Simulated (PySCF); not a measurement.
# GeIF₄−, cut into parts across a bond: interaction energy and core binding energies, part 2 of 4

PySCF 2.14.0. Atoms count from 0, parts from 1. The steps go on from the part before.

## (7) Core-electron binding energies: SCAN, X2C, 2.77 Å

The job: settings as JSON, then the geometry in Å.

```
{"job": {"kind": "xps", "holes": 2}, "charge": -1, "multiplicity": 1, "parts": [{"atoms": "0-4", "charge": 0, "multiplicity": 1}, {"atoms": "5-5", "charge": -1, "multiplicity": 1}]}
F     -1.797760    -0.214554    -0.517052
Ge    -0.256343     0.124908     0.358209
F     -0.120980     1.586493    -0.692745
F     -0.137037    -1.660958     0.595193
F      1.547382     0.129480     0.393595
I     -1.030181     1.112329     2.828494
```

Level: delta-SCF UKS SCAN, pcX-2 on the ionised atom, pcseg-1 elsewhere, spin-free X2C.

Output:

```text
ground state, core basis on atom 0 (F), 150 functions
  cycle   1  E = -9609.37661543  |g| = 1.16e+00
  cycle   2  E = -9608.64492227  |g| = 2.40e+00
  cycle   3  E = -9609.59260538  |g| = 1.83e-01
  cycle   4  E = -9609.59725112  |g| = 1.45e-01
  cycle   5  E = -9609.60045831  |g| = 3.76e-02
  cycle   6  E = -9609.60071864  |g| = 1.64e-02
  cycle   7  E = -9609.60077566  |g| = 5.50e-03
  cycle   8  E = -9609.60078096  |g| = 2.11e-03
  cycle   9  E = -9609.60078733  |g| = 4.85e-04
  E(ground) = -9609.21264926 Eh
hole in F 1s of atom 0
  cycle   1  E = -9583.45191990  |g| = 2.59e+00
  cycle   2  E = -9583.27950025  |g| = 2.19e+00
  cycle   3  E = -9584.24695821  |g| = 4.52e-01
  cycle   4  E = -9584.22341382  |g| = 4.51e-01
  cycle   5  E = -9584.36630420  |g| = 5.94e-02
  cycle   6  E = -9584.36597041  |g| = 7.84e-02
  cycle   7  E = -9584.36854904  |g| = 9.74e-03
  cycle   8  E = -9584.36858791  |g| = 7.56e-03
  cycle   9  E = -9584.36860436  |g| = 1.64e-03
  cycle  10  E = -9584.36861367  |g| = 4.57e-04
  E(ion) = -9583.98886820 Eh   <S^2> = 0.7576   hole on atom = 1.000   binding energy = 686.374 eV
```

It took 7.9 s on 1 thread of Arm Neoverse N1, shared host; peak memory 0.33 GiB.

Atoms past Kr, which the light-atom basis doesn't hold, take an all-electron relativistic set.

The holes in one table. −ε is the ground-state orbital energy:

| hole | stands for | environment | ΔSCF (eV) | −ε (eV) | ⟨S²⟩ |
| --- | --- | --- | --- | --- | --- |
| F1s on F0 | F0, F2, F3, F4 | fluorine bonded to Ge | 686.37 | 661.1 | 0.758 |

Each hole run stands for the others of its class of like atoms.

## (8) Interaction energy: 2.39 Å

The job: settings as JSON, then the geometry in Å.

```
{"job": {"kind": "inter", "xc": "PBE0", "basis": "def2-SVPD", "disp": "d3bj"}, "charge": -1, "multiplicity": 1, "parts": [{"atoms": "0-4", "charge": 0, "multiplicity": 1}, {"atoms": "5-5", "charge": -1, "multiplicity": 1}]}
F     -1.797760    -0.214554    -0.517052
Ge    -0.256343     0.124908     0.358209
F     -0.120980     1.586493    -0.692745
F     -0.137037    -1.660958     0.595193
F      1.547382     0.129480     0.393595
I     -0.924658     0.977681     2.491637
```

Method: PBE0-D3(BJ)/def2-SVPD interaction energy, counterpoise and uncorrected, gas phase.

Output:

```text
part 1, own basis, geometry of the cluster: E = -2475.2175063226 (as before)

part 2, own basis, geometry of the cluster: E = -297.8077167047 (as before)

part 1, own basis, relaxed alone: E = -2475.3296208964 (as before)

part 2, own basis, relaxed alone: E = -297.8077167047 (as before)

cluster
final grid: 73504 points
cycle   1  E = -2773.1154083821  dE = -1.289e-01  |g| = 4.152e-01  |ddm| = 2.997e+00
cycle   2  E = -2773.0993233641  dE =  1.609e-02  |g| = 5.034e-01  |ddm| = 1.677e+00
cycle   3  E = -2773.1805691318  dE = -8.125e-02  |g| = 4.258e-02  |ddm| = 8.362e-01
cycle   4  E = -2773.1808650668  dE = -2.959e-04  |g| = 1.583e-02  |ddm| = 5.215e-02
cycle   5  E = -2773.1808929085  dE = -2.784e-05  |g| = 2.363e-03  |ddm| = 1.453e-02
cycle   6  E = -2773.1808936347  dE = -7.262e-07  |g| = 1.305e-03  |ddm| = 3.909e-03
cycle   7  E = -2773.1808939106  dE = -2.759e-07  |g| = 1.566e-04  |ddm| = 1.034e-03
cycle   8  E = -2773.1808939161  dE = -5.570e-09  |g| = 7.309e-05  |ddm| = 3.379e-04
cycle   9  E = -2773.1808939168  dE = -6.667e-10  |g| = 4.201e-05  |ddm| = 9.106e-05
cycle  10  E = -2773.1808939171  dE = -2.883e-10  |g| = 4.381e-06  |ddm| = 3.713e-05
converged SCF energy = -2773.1808939171

part 1 in the basis of the cluster
final grid: 73504 points
cycle   1  E = -2475.2185902107  dE = -1.081e-03  |g| = 2.092e-03  |ddm| = 1.298e+00
cycle   2  E = -2475.2185915745  dE = -1.364e-06  |g| = 1.433e-03  |ddm| = 5.446e-02
cycle   3  E = -2475.2185917740  dE = -1.995e-07  |g| = 1.006e-03  |ddm| = 4.496e-03
cycle   4  E = -2475.2185919300  dE = -1.561e-07  |g| = 1.437e-04  |ddm| = 1.155e-03
cycle   5  E = -2475.2185919331  dE = -3.055e-09  |g| = 3.148e-05  |ddm| = 1.173e-04
cycle   6  E = -2475.2185919332  dE = -1.232e-10  |g| = 2.906e-06  |ddm| = 2.582e-05
converged SCF energy = -2475.2185919332

part 2 in the basis of the cluster
final grid: 73504 points
cycle   1  E = -297.8070808390  dE = -2.224e-04  |g| = 3.907e-03  |ddm| = 3.184e-01
cycle   2  E = -297.8070829353  dE = -2.096e-06  |g| = 3.838e-03  |ddm| = 2.085e-02
cycle   3  E = -297.8070875385  dE = -4.603e-06  |g| = 1.628e-04  |ddm| = 7.512e-03
cycle   4  E = -297.8070875476  dE = -9.153e-09  |g| = 5.258e-05  |ddm| = 9.692e-04
cycle   5  E = -297.8070875488  dE = -1.178e-09  |g| = 7.987e-06  |ddm| = 2.329e-04
cycle   6  E = -297.8070875488  dE = -2.581e-11  |g| = 1.191e-06  |ddm| = 1.745e-05
converged SCF energy = -297.8070875488

Interaction energy (kcal/mol)
  counterpoise      -99.137
  uncorrected       -99.960
  dispersion part    -1.738
  deformation        70.386
  binding           -28.751

Decomposition of the uncorrected value (kcal/mol)
  electrostatic    -130.560
  Pauli             154.332
  orbital          -121.994
  dispersion         -1.738

Charge of each part in the cluster: -0.397 -0.603
```

Wall time 31 s (1 thread of Arm Neoverse N1, shared host); peak memory 0.58 GiB.

In short: -99.14 kcal/mol with counterpoise, basis-set superposition error 0.82.

At this geometry Ge1 and I5 of different parts are bonded (2.39 Å), so this energy is mostly that of cutting a chemical bond between strained fragments, not an intermolecular interaction.

## (9) Core-electron binding energies: SCAN, X2C, 2.39 Å

The job: settings as JSON, then the geometry in Å.

```
{"job": {"kind": "xps", "holes": 2}, "charge": -1, "multiplicity": 1, "parts": [{"atoms": "0-4", "charge": 0, "multiplicity": 1}, {"atoms": "5-5", "charge": -1, "multiplicity": 1}]}
F     -1.797760    -0.214554    -0.517052
Ge    -0.256343     0.124908     0.358209
F     -0.120980     1.586493    -0.692745
F     -0.137037    -1.660958     0.595193
F      1.547382     0.129480     0.393595
I     -0.924658     0.977681     2.491637
```

Method: delta-SCF UKS SCAN, pcX-2 on the ionised atom, pcseg-1 elsewhere, spin-free X2C.

Output:

```text
ground state, core basis on atom 0 (F), 150 functions
  cycle   1  E = -9609.38064935  |g| = 1.16e+00
  cycle   2  E = -9608.72404085  |g| = 2.33e+00
  cycle   3  E = -9609.59846963  |g| = 1.42e-01
  cycle   4  E = -9609.60044138  |g| = 1.24e-01
  cycle   5  E = -9609.60254069  |g| = 2.91e-02
  cycle   6  E = -9609.60270577  |g| = 9.19e-03
  cycle   7  E = -9609.60271227  |g| = 5.93e-03
  cycle   8  E = -9609.60271642  |g| = 8.29e-04
  cycle   9  E = -9609.60272056  |g| = 2.89e-04
  E(ground) = -9609.21389783 Eh
hole in F 1s of atom 0
  cycle   1  E = -9583.47015286  |g| = 2.59e+00
  cycle   2  E = -9583.39209982  |g| = 2.16e+00
  cycle   3  E = -9584.31316112  |g| = 4.21e-01
  cycle   4  E = -9584.31003618  |g| = 4.25e-01
  cycle   5  E = -9584.37891498  |g| = 6.30e-02
  cycle   6  E = -9584.37985746  |g| = 4.21e-02
  cycle   7  E = -9584.38061434  |g| = 1.32e-02
  cycle   8  E = -9584.38067846  |g| = 3.69e-03
  cycle   9  E = -9584.38067892  |g| = 9.48e-04
  cycle  10  E = -9584.38068102  |g| = 2.12e-04
  E(ion) = -9584.00052525 Eh   <S^2> = 0.7573   hole on atom = 1.000   binding energy = 686.091 eV
```

Wall time 8 s (1 thread of Arm Neoverse N1, shared host); peak memory 0.33 GiB.

Atoms past Kr, which the light-atom basis doesn't hold, take an all-electron relativistic set.

Binding energies by hole, beside the orbital energy of the ground state; the difference holds orbital relaxation and, for a density functional, its self-interaction error:

| hole | stands for | environment | ΔSCF (eV) | −ε (eV) | ⟨S²⟩ |
| --- | --- | --- | --- | --- | --- |
| F1s on F0 | F0, F2, F3, F4 | fluorine bonded to Ge | 686.09 | 660.7 | 0.757 |

Each hole run stands for the others of its class of like atoms.

## (10) Interaction energy: 3.15 Å

The job: settings as JSON, then the geometry in Å.

```
{"job": {"kind": "inter", "xc": "PBE0", "basis": "def2-SVPD", "disp": "d3bj"}, "charge": -1, "multiplicity": 1, "parts": [{"atoms": "0-4", "charge": 0, "multiplicity": 1}, {"atoms": "5-5", "charge": -1, "multiplicity": 1}]}
F     -1.797760    -0.214554    -0.517052
Ge    -0.256343     0.124908     0.358209
F     -0.120980     1.586493    -0.692745
F     -0.137037    -1.660958     0.595193
F      1.547382     0.129480     0.393595
I     -1.135704     1.246977     3.165351
```

With the program's defaults for keys left out, this is: PBE0-D3(BJ)/def2-SVPD interaction energy, counterpoise and uncorrected, gas phase.

Output:

```text
part 1, own basis, geometry of the cluster: E = -2475.2175063226 (as before)

part 2, own basis, geometry of the cluster: E = -297.8077167047 (as before)

part 1, own basis, relaxed alone: E = -2475.3296208964 (as before)

part 2, own basis, relaxed alone: E = -297.8077167047 (as before)

cluster
final grid: 73504 points
cycle   1  E = -2773.0928612467  dE = -2.800e-02  |g| = 3.706e-01  |ddm| = 1.777e+00
cycle   2  E = -2773.0491631409  dE =  4.370e-02  |g| = 5.432e-01  |ddm| = 1.429e+00
cycle   3  E = -2773.1510041160  dE = -1.018e-01  |g| = 5.228e-02  |ddm| = 7.558e-01
cycle   4  E = -2773.1522368401  dE = -1.233e-03  |g| = 2.933e-02  |ddm| = 1.312e-01
cycle   5  E = -2773.1524177765  dE = -1.809e-04  |g| = 8.538e-03  |ddm| = 3.359e-02
cycle   6  E = -2773.1524306866  dE = -1.291e-05  |g| = 2.151e-03  |ddm| = 7.835e-03
cycle   7  E = -2773.1524314507  dE = -7.641e-07  |g| = 4.280e-04  |ddm| = 2.689e-03
cycle   8  E = -2773.1524314710  dE = -2.033e-08  |g| = 3.271e-04  |ddm| = 5.404e-04
cycle   9  E = -2773.1524314899  dE = -1.884e-08  |g| = 1.991e-05  |ddm| = 2.621e-04
cycle  10  E = -2773.1524314900  dE = -8.913e-11  |g| = 5.797e-06  |ddm| = 3.876e-05
converged SCF energy = -2773.1524314900

part 1 in the basis of the cluster
final grid: 73504 points
cycle   1  E = -2475.2180810621  dE = -5.723e-04  |g| = 1.213e-03  |ddm| = 5.622e-01
cycle   2  E = -2475.2180816110  dE = -5.489e-07  |g| = 9.095e-04  |ddm| = 2.091e-02
cycle   3  E = -2475.2180817003  dE = -8.925e-08  |g| = 5.826e-04  |ddm| = 1.955e-03
cycle   4  E = -2475.2180817533  dE = -5.302e-08  |g| = 7.053e-05  |ddm| = 5.345e-04
cycle   5  E = -2475.2180817540  dE = -7.121e-10  |g| = 1.566e-05  |ddm| = 6.731e-05
converged SCF energy = -2475.2180817540

part 2 in the basis of the cluster
final grid: 73504 points
cycle   1  E = -297.8070037431  dE = -1.270e-04  |g| = 3.907e-03  |ddm| = 1.849e-01
cycle   2  E = -297.8070054421  dE = -1.699e-06  |g| = 3.941e-03  |ddm| = 1.906e-02
cycle   3  E = -297.8070101878  dE = -4.746e-06  |g| = 1.359e-04  |ddm| = 6.885e-03
cycle   4  E = -297.8070101991  dE = -1.134e-08  |g| = 4.181e-05  |ddm| = 8.517e-04
cycle   5  E = -297.8070101999  dE = -7.788e-10  |g| = 3.569e-06  |ddm| = 1.980e-04
converged SCF energy = -297.8070101999

Interaction energy (kcal/mol)
  counterpoise      -81.253
  uncorrected       -81.697
  dispersion part    -1.347
  deformation        70.386
  binding           -10.868

Decomposition of the uncorrected value (kcal/mol)
  electrostatic     -48.007
  Pauli              22.606
  orbital           -54.949
  dispersion         -1.347

Charge of each part in the cluster: -0.384 -0.616
```

Run time: 29 s. Hardware: 1 thread of Arm Neoverse N1, shared host; peak memory 0.58 GiB.

In short: -81.25 kcal/mol with counterpoise, basis-set superposition error 0.44.

## (11) X-ray photoelectron lines: SCAN, X2C, 3.15 Å

The job: settings as JSON, then the geometry in Å.

```
{"job": {"kind": "xps", "holes": 2}, "charge": -1, "multiplicity": 1, "parts": [{"atoms": "0-4", "charge": 0, "multiplicity": 1}, {"atoms": "5-5", "charge": -1, "multiplicity": 1}]}
F     -1.797760    -0.214554    -0.517052
Ge    -0.256343     0.124908     0.358209
F     -0.120980     1.586493    -0.692745
F     -0.137037    -1.660958     0.595193
F      1.547382     0.129480     0.393595
I     -1.135704     1.246977     3.165351
```

Level: delta-SCF UKS SCAN, pcX-2 on the ionised atom, pcseg-1 elsewhere, spin-free X2C.

Output:

```text
ground state, core basis on atom 0 (F), 150 functions
  cycle   1  E = -9609.33928042  |g| = 1.16e+00
  cycle   2  E = -9608.56496434  |g| = 2.43e+00
  cycle   3  E = -9609.56017411  |g| = 2.32e-01
  cycle   4  E = -9609.56890536  |g| = 1.69e-01
  cycle   5  E = -9609.57572530  |g| = 3.61e-02
  cycle   6  E = -9609.57600579  |g| = 1.82e-02
  cycle   7  E = -9609.57605908  |g| = 7.84e-03
  cycle   8  E = -9609.57607336  |g| = 1.34e-03
  cycle   9  E = -9609.57607079  |g| = 1.07e-03
  cycle  10  E = -9609.57607639  |g| = 1.35e-04
  E(ground) = -9609.18869717 Eh
hole in F 1s of atom 0
  cycle   1  E = -9583.41194768  |g| = 2.59e+00
  cycle   2  E = -9582.56878696  |g| = 2.30e+00
  cycle   3  E = -9583.94285771  |g| = 7.08e-01
  cycle   4  E = -9583.99699666  |g| = 6.78e-01
  cycle   5  E = -9584.31431369  |g| = 1.91e-01
  cycle   6  E = -9584.32974948  |g| = 1.11e-01
  cycle   7  E = -9584.33357083  |g| = 4.71e-02
  cycle   8  E = -9584.33574032  |g| = 2.16e-02
  cycle   9  E = -9584.33590558  |g| = 2.77e-03
  cycle  10  E = -9584.33590722  |g| = 7.63e-04
  cycle  11  E = -9584.33591382  |g| = 5.51e-04
  cycle  12  E = -9584.33591306  |g| = 4.13e-04
  E(ion) = -9583.95678326 Eh   <S^2> = 0.7595   hole on atom = 1.000   binding energy = 686.595 eV
```

It took 8.7 s on 1 thread of Arm Neoverse N1, shared host; peak memory 0.33 GiB.

Atoms past Kr, which the light-atom basis doesn't hold, take an all-electron relativistic set.

Binding energies by hole, beside the orbital energy of the ground state; the difference holds orbital relaxation and, for a density functional, its self-interaction error:

| hole | stands for | environment | ΔSCF (eV) | −ε (eV) | ⟨S²⟩ |
| --- | --- | --- | --- | --- | --- |
| F1s on F0 | F0, F2, F3, F4 | fluorine bonded to Ge | 686.60 | 661.5 | 0.759 |

Each hole run stands for the others of its class of like atoms.

## (12) Interaction energy: 2.27 Å

The job: settings as JSON, then the geometry in Å.

```
{"job": {"kind": "inter", "xc": "PBE0", "basis": "def2-SVPD", "disp": "d3bj"}, "charge": -1, "multiplicity": 1, "parts": [{"atoms": "0-4", "charge": 0, "multiplicity": 1}, {"atoms": "5-5", "charge": -1, "multiplicity": 1}]}
F     -1.797760    -0.214554    -0.517052
Ge    -0.256343     0.124908     0.358209
F     -0.120980     1.586493    -0.692745
F     -0.137037    -1.660958     0.595193
F      1.547382     0.129480     0.393595
I     -0.889483     0.932798     2.379351
```

Method: PBE0-D3(BJ)/def2-SVPD interaction energy, counterpoise and uncorrected, gas phase.

Output:

```text
part 1, own basis, geometry of the cluster: E = -2475.2175063226 (as before)

part 2, own basis, geometry of the cluster: E = -297.8077167047 (as before)

part 1, own basis, relaxed alone: E = -2475.3296208964 (as before)

part 2, own basis, relaxed alone: E = -297.8077167047 (as before)

cluster
final grid: 73504 points
cycle   1  E = -2773.0917951959  dE = -1.497e-01  |g| = 4.497e-01  |ddm| = 3.434e+00
cycle   2  E = -2773.0767460571  dE =  1.505e-02  |g| = 5.368e-01  |ddm| = 1.916e+00
cycle   3  E = -2773.1652714181  dE = -8.853e-02  |g| = 5.037e-02  |ddm| = 9.461e-01
cycle   4  E = -2773.1656186529  dE = -3.472e-04  |g| = 1.915e-02  |ddm| = 5.920e-02
cycle   5  E = -2773.1656572327  dE = -3.858e-05  |g| = 6.328e-03  |ddm| = 1.842e-02
cycle   6  E = -2773.1656632695  dE = -6.037e-06  |g| = 1.897e-03  |ddm| = 6.365e-03
cycle   7  E = -2773.1656638756  dE = -6.060e-07  |g| = 1.017e-04  |ddm| = 1.602e-03
cycle   8  E = -2773.1656638794  dE = -3.818e-09  |g| = 3.329e-05  |ddm| = 3.122e-04
cycle   9  E = -2773.1656638796  dE = -2.483e-10  |g| = 9.273e-06  |ddm| = 7.858e-05
converged SCF energy = -2773.1656638796

part 1 in the basis of the cluster
final grid: 73504 points
cycle   1  E = -2475.2187421074  dE = -1.228e-03  |g| = 2.206e-03  |ddm| = 1.504e+00
cycle   2  E = -2475.2187436477  dE = -1.540e-06  |g| = 1.434e-03  |ddm| = 6.465e-02
cycle   3  E = -2475.2187438316  dE = -1.839e-07  |g| = 1.104e-03  |ddm| = 5.003e-03
cycle   4  E = -2475.2187440247  dE = -1.931e-07  |g| = 1.292e-04  |ddm| = 1.272e-03
cycle   5  E = -2475.2187440274  dE = -2.697e-09  |g| = 2.588e-05  |ddm| = 1.286e-04
cycle   6  E = -2475.2187440274  dE = -7.640e-11  |g| = 3.707e-06  |ddm| = 2.509e-05
converged SCF energy = -2475.2187440274

part 2 in the basis of the cluster
final grid: 73504 points
cycle   1  E = -297.8070951744  dE = -2.379e-04  |g| = 3.913e-03  |ddm| = 3.785e-01
cycle   2  E = -297.8070973623  dE = -2.188e-06  |g| = 3.813e-03  |ddm| = 2.139e-02
cycle   3  E = -297.8071019273  dE = -4.565e-06  |g| = 1.753e-04  |ddm| = 7.813e-03
cycle   4  E = -297.8071019360  dE = -8.792e-09  |g| = 5.467e-05  |ddm| = 9.533e-04
cycle   5  E = -297.8071019373  dE = -1.269e-09  |g| = 9.201e-06  |ddm| = 2.342e-04
cycle   6  E = -297.8071019374  dE = -3.530e-11  |g| = 1.190e-06  |ddm| = 1.916e-05
converged SCF energy = -297.8071019374

Interaction energy (kcal/mol)
  counterpoise      -89.524
  uncorrected       -90.449
  dispersion part    -1.787
  deformation        70.386
  binding           -19.138

Decomposition of the uncorrected value (kcal/mol)
  electrostatic    -160.735
  Pauli             212.336
  orbital          -140.263
  dispersion         -1.787

Charge of each part in the cluster: -0.392 -0.608
```

It took 30 s on 1 thread of Arm Neoverse N1, shared host; peak memory 0.58 GiB.

Counterpoise interaction energy: -89.52 kcal/mol.

At this geometry Ge1 and I5 of different parts are bonded (2.27 Å), so this energy is mostly that of cutting a chemical bond between strained fragments, not an intermolecular interaction.

## (13) Core holes by ΔSCF: SCAN, X2C, 2.27 Å

The job: settings as JSON, then the geometry in Å.

```
{"job": {"kind": "xps", "holes": 2}, "charge": -1, "multiplicity": 1, "parts": [{"atoms": "0-4", "charge": 0, "multiplicity": 1}, {"atoms": "5-5", "charge": -1, "multiplicity": 1}]}
F     -1.797760    -0.214554    -0.517052
Ge    -0.256343     0.124908     0.358209
F     -0.120980     1.586493    -0.692745
F     -0.137037    -1.660958     0.595193
F      1.547382     0.129480     0.393595
I     -0.889483     0.932798     2.379351
```

Level: delta-SCF UKS SCAN, pcX-2 on the ionised atom, pcseg-1 elsewhere, spin-free X2C.

Output:

```text
ground state, core basis on atom 0 (F), 150 functions
  cycle   1  E = -9609.36507582  |g| = 1.16e+00
  cycle   2  E = -9608.73315288  |g| = 2.31e+00
  cycle   3  E = -9609.58339057  |g| = 1.34e-01
  cycle   4  E = -9609.58497337  |g| = 1.19e-01
  cycle   5  E = -9609.58687587  |g| = 2.67e-02
  cycle   6  E = -9609.58701484  |g| = 8.10e-03
  cycle   7  E = -9609.58701960  |g| = 5.78e-03
  cycle   8  E = -9609.58702429  |g| = 4.78e-04
  E(ground) = -9609.19832960 Eh
hole in F 1s of atom 0
  cycle   1  E = -9583.45984242  |g| = 2.59e+00
  cycle   2  E = -9583.39233799  |g| = 2.16e+00
  cycle   3  E = -9584.30558773  |g| = 4.19e-01
  cycle   4  E = -9584.30032590  |g| = 4.29e-01
  cycle   5  E = -9584.36699918  |g| = 6.25e-02
  cycle   6  E = -9584.36802077  |g| = 4.04e-02
  cycle   7  E = -9584.36866023  |g| = 1.35e-02
  cycle   8  E = -9584.36873284  |g| = 3.21e-03
  cycle   9  E = -9584.36873932  |g| = 8.97e-04
  cycle  10  E = -9584.36874197  |g| = 2.10e-04
  E(ion) = -9583.98883542 Eh   <S^2> = 0.7573   hole on atom = 1.000   binding energy = 685.985 eV
```

Wall time 7.9 s (1 thread of Arm Neoverse N1, shared host); peak memory 0.33 GiB.

Atoms past Kr, which the light-atom basis doesn't hold, take an all-electron relativistic set.

The holes in one table. −ε is the ground-state orbital energy:

| hole | stands for | environment | ΔSCF (eV) | −ε (eV) | ⟨S²⟩ |
| --- | --- | --- | --- | --- | --- |
| F1s on F0 | F0, F2, F3, F4 | fluorine bonded to Ge | 685.99 | 660.5 | 0.757 |

Each hole run stands for the others of its class of like atoms.

(Continued in part 3 of 4.)
